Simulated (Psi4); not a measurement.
**C4F6 (SMILES FC1=C(F)C(F)(F)C1(F)F): MP3/def2-SVP**

Aim: the vertical ionisation energy of C4F6 at MP3/def2-SVP, from 2 runs. The job is set up through a Python script.

Program for the calculation: Psi4 1.11.

## 1. The system as given

The species is C4F6 (10 atoms), meant as a singlet with charge 0. SMILES: `FC1=C(F)C(F)(F)C1(F)F`. The shape is that of a PBE0-D4/def2-TZVP optimisation.

Bond lengths: F1–C2 1.301 Å, C2–C3 1.334 Å, C3–F4 1.301 Å, C3–C5 1.496 Å, C5–F6 1.340 Å, C5–F7 1.340 Å, C2–C8 1.496 Å, C5–C8 1.568 Å, C8–F9 1.340 Å, C8–F10 1.340 Å. Some angles: F1–C2–C3 135.0°, F1–C2–C8 130.6°, C3–C2–C8 94.5°, C2–C3–F4 135.0°, C2–C3–C5 94.5°, F4–C3–C5 130.6°, C3–C5–F6 116.5°, C3–C5–F7 116.5°, C3–C5–C8 85.5°, F6–C5–F7 107.6°.

## 2. The energy at MP3/def2-SVP

Input file job.py:

```python
import psi4

psi4.set_memory(2200000000)
psi4.set_num_threads(1)
psi4.core.set_output_file('psi4.out', False)

geom = psi4.geometry("""
0 1
F     -0.13628705    -4.37704034     1.44305156
C     -0.16542662    -2.09721805     0.52351083
C     -1.14579764    -1.01765531    -1.53339937
F     -2.46786894    -1.80952615    -3.44886356
C     -0.18375697     1.56633729    -0.90618037
F     -1.93069539     3.34194286    -0.44748715
F      1.51512571     2.55768762    -2.50180842
C      0.96842795     0.29778304     1.51055258
F      0.05028561     1.16108553     3.70754817
F      3.49595554     0.37660352     1.65305682
units au
symmetry c1
""")

psi4.set_options({
    'basis': 'def2-SVP',
    'puream': True,
    'e_convergence': 1e-09,
    'd_convergence': 1e-08,
    'scf_type': 'pk',
    'num_frozen_docc': 10,
    'mp_type': 'conv',
})

result = psi4.energy('mp3', molecule=geom)
print(f'total energy {result:.8f} hartree = {result * 27.211386:.5f} eV')
for k, v in sorted(psi4.core.scalar_variables().items()):
    print(f'{k:45s} {v:18.10f}')
```

Command:

```sh
$ python job.py
```

psi4.out:

```text
[...]
  Running in c1 symmetry.
[...]
  Nuclear repulsion =  597.085670754075636
[...]
  Multiplicity = 1
[...]
  Nalpha       = 39
  Nbeta        = 39
[...]
    Number of basis functions: 140
[...]
   @RHF iter   1:  -747.26918791091612   -1.73996e-01   4.23615e-03 DIIS/ADIIS
[...]
   @RHF iter  11:  -747.41260505219839   -1.56888e-11   6.54233e-09 DIIS
[...]
    Orbital Energies [Eh]
    ---------------------
    Doubly Occupied:
       1A    -26.375835     2A    -26.375717     3A    -26.346730
       4A    -26.346702     5A    -26.346645     6A    -26.346616
       7A    -11.472006     8A    -11.471556     9A    -11.400567
      10A    -11.398952    11A     -1.703214    12A     -1.687504
      13A     -1.686999    14A     -1.679023    15A     -1.626976
      16A     -1.616932    17A     -1.253758    18A     -0.987765
      19A     -0.974678    20A     -0.883371    21A     -0.871357
      22A     -0.854637    23A     -0.836355    24A     -0.814037
      25A     -0.805527    26A     -0.793602    27A     -0.773840
      28A     -0.754155    29A     -0.745675    30A     -0.739791
      31A     -0.731493    32A     -0.716497    33A     -0.696401
      34A     -0.678091    35A     -0.665740    36A     -0.639488
[...]
  @RHF Final Energy:  -747.41260505219839
   => Energetics <=
    Nuclear Repulsion Energy =            597.0856707540756361
    One-Electron Energy =               -2225.6073828330368087
    Two-Electron Energy =                 881.1091070267627856
    Total Energy =                       -747.4126050521983871
[...]
 Multipole Moments:
 ------------------------------------------------------------------------------------
     Multipole            Electronic (a.u.)      Nuclear  (a.u.)        Total (a.u.)
 ------------------------------------------------------------------------------------
 L = 1.  Multiply by 2.5417464519 to convert [e a0] to [Debye]
 Dipole X            :         -0.0051626           -0.1947142           -0.1998769
 Dipole Y            :         -0.0122955           -0.4625295           -0.4748250
 Dipole Z            :         -0.0040109           -0.1499575           -0.1539684
 Magnitude           :                                                    0.5376949
[...]
	SCS-MP2 Total Energy (a.u.)        :  -748.94077996989040
	SOS-MP2 Total Energy (a.u.)        :  -748.90829051461844
[...]
	SOS-PI-MP2 Total Energy (a.u.)     :  -749.02334324249694
[...]
	MP2 Total Energy (a.u.)            :  -749.00575888043409
[...]
	SCS-MP3 Total Energy (a.u.)        :  -748.94256747507052
[...]
	MP3 Total Energy (a.u.)            :  -749.01290890115433
[...]
```

It took 38 s on 1 thread of Intel Xeon 6975P-C (Granite Rapids), shared host; peak memory 1.7 GiB.

## 3. The doublet cation

Input file calc.py:

```python
import psi4

psi4.set_memory(2200000000)
psi4.set_num_threads(1)
psi4.set_output_file('run.log', False)

mol = psi4.geometry("""
1 2
F     -0.072120    -2.316230     0.763630
C     -0.087540    -1.109800     0.277030
C     -0.606330    -0.538520    -0.811440
F     -1.305940    -0.957560    -1.825060
C     -0.097240     0.828870    -0.479530
F     -1.021680     1.768480    -0.236800
F      0.801770     1.353470    -1.323900
C      0.512470     0.157580     0.799350
F      0.026610     0.614420     1.961950
F      1.849980     0.199290     0.874760
symmetry c1
""")

psi4.set_options({
    'basis': 'def2-SVP',
    'reference': 'uhf',
    'puream': True,
    'e_convergence': 1e-09,
    'd_convergence': 1e-08,
    'scf_type': 'pk',
    'num_frozen_docc': 10,
    'maxiter': 100,
    'mp_type': 'conv',
})

E = psi4.energy("mp3")
print(f'total energy {E:.8f} hartree = {E * 27.211386:.5f} eV')
```

Command:

```sh
$ python calc.py
```

run.log:

```text
[...]
  Running in c1 symmetry.
[...]
  Nuclear repulsion =  597.085670725321961
[...]
  Multiplicity = 2
[...]
  Nalpha       = 39
  Nbeta        = 38
[...]
    Number of basis functions: 140
[...]
   @UHF iter   1:  -746.69574700887972    3.99445e-01   5.18735e-03 ADIIS/DIIS
[...]
   @UHF iter  20:  -746.92757047591817   -2.72848e-12   5.04350e-09 DIIS
[...]
   @S^2 Observed:                7.632743059E-01
[...]
    Orbital Energies [Eh]
    ---------------------
    Alpha Occupied:
       1A    -26.623497     2A    -26.623468     3A    -26.623412
       4A    -26.623382     5A    -26.599624     6A    -26.599506
       7A    -11.786979     8A    -11.786514     9A    -11.664932
      10A    -11.663294    11A     -1.974509    12A     -1.953437
      13A     -1.908275    14A     -1.900884    15A     -1.895974
      16A     -1.885361    17A     -1.543679    18A     -1.266842
      19A     -1.242484    20A     -1.132875    21A     -1.126051
      22A     -1.114151    23A     -1.100906    24A     -1.053988
      25A     -1.050455    26A     -1.050356    27A     -1.000826
      28A     -0.998011    29A     -0.984940    30A     -0.980239
      31A     -0.972079    32A     -0.970224    33A     -0.962136
      34A     -0.936783    35A     -0.926264    36A     -0.904702
[...]
  @UHF Final Energy:  -746.92757047591817
   => Energetics <=
    Nuclear Repulsion Energy =            597.0856707253219611
    One-Electron Energy =               -2205.8727334019313275
    Two-Electron Energy =                 861.8594922006911929
    Total Energy =                       -746.9275704759181735
  UHF NO Occupations:
  HONO-2 :   37  A 1.9984856
  HONO-1 :   38  A 1.9977078
[...]
 Multipole Moments:
 ------------------------------------------------------------------------------------
     Multipole            Electronic (a.u.)      Nuclear  (a.u.)        Total (a.u.)
 ------------------------------------------------------------------------------------
 L = 1.  Multiply by 2.5417464519 to convert [e a0] to [Debye]
 Dipole X            :          0.1326042           -0.1947142           -0.0621101
 Dipole Y            :          0.3150070           -0.4625295           -0.1475225
 Dipole Z            :          0.1021062           -0.1499575           -0.0478513
 Magnitude           :                                                    0.1670637
[...]
	SCS-MP2 Total Energy (a.u.)        :  -748.48508678086012
	SOS-MP2 Total Energy (a.u.)        :  -748.44856033437884
[...]
	SOS-PI-MP2 Total Energy (a.u.)     :  -748.56555955426052
[...]
	MP2 Total Energy (a.u.)            :  -748.55813967382244
[...]
	SCS-MP3 Total Energy (a.u.)        :  -748.48151726144135
[...]
	MP3 Total Energy (a.u.)            :  -748.54386159614751
[...]
```

Standard output:

```text
total energy -748.54386160 hartree = -20368.91596 eV
```

Run time: 85 s. Hardware: 1 thread of Intel Xeon 6975P-C (Granite Rapids), shared host; peak memory 1.8 GiB.

## 4. Outcome

Level: MP3/def2-SVP, 10 core orbitals frozen.

```
                                                                  quantity          value
                                                singlet C4F6: total energy  -749.01291 Eh
                         singlet C4F6: HOMO energy (Hartree–Fock orbitals)      -12.32 eV
                         singlet C4F6: LUMO energy (Hartree–Fock orbitals)        3.14 eV
                       singlet C4F6: HOMO–LUMO gap (Hartree–Fock orbitals)       15.46 eV
                singlet C4F6: correlation energy (10 core orbitals frozen)    -1600.3 mEh
                                              doublet cation: total energy  -748.54386 Eh
doublet cation: HOMO energy (Hartree–Fock orbitals) (highest over α and β)      -18.81 eV
 doublet cation: LUMO energy (Hartree–Fock orbitals) (lowest over α and β)      -11.94 eV
              doublet cation: correlation energy (10 core orbitals frozen)    -1616.3 mEh
                         doublet cation: ⟨S²⟩ of the reference determinant          0.763
                        vertical ionisation energy (to the doublet cation)      12.763 eV
```

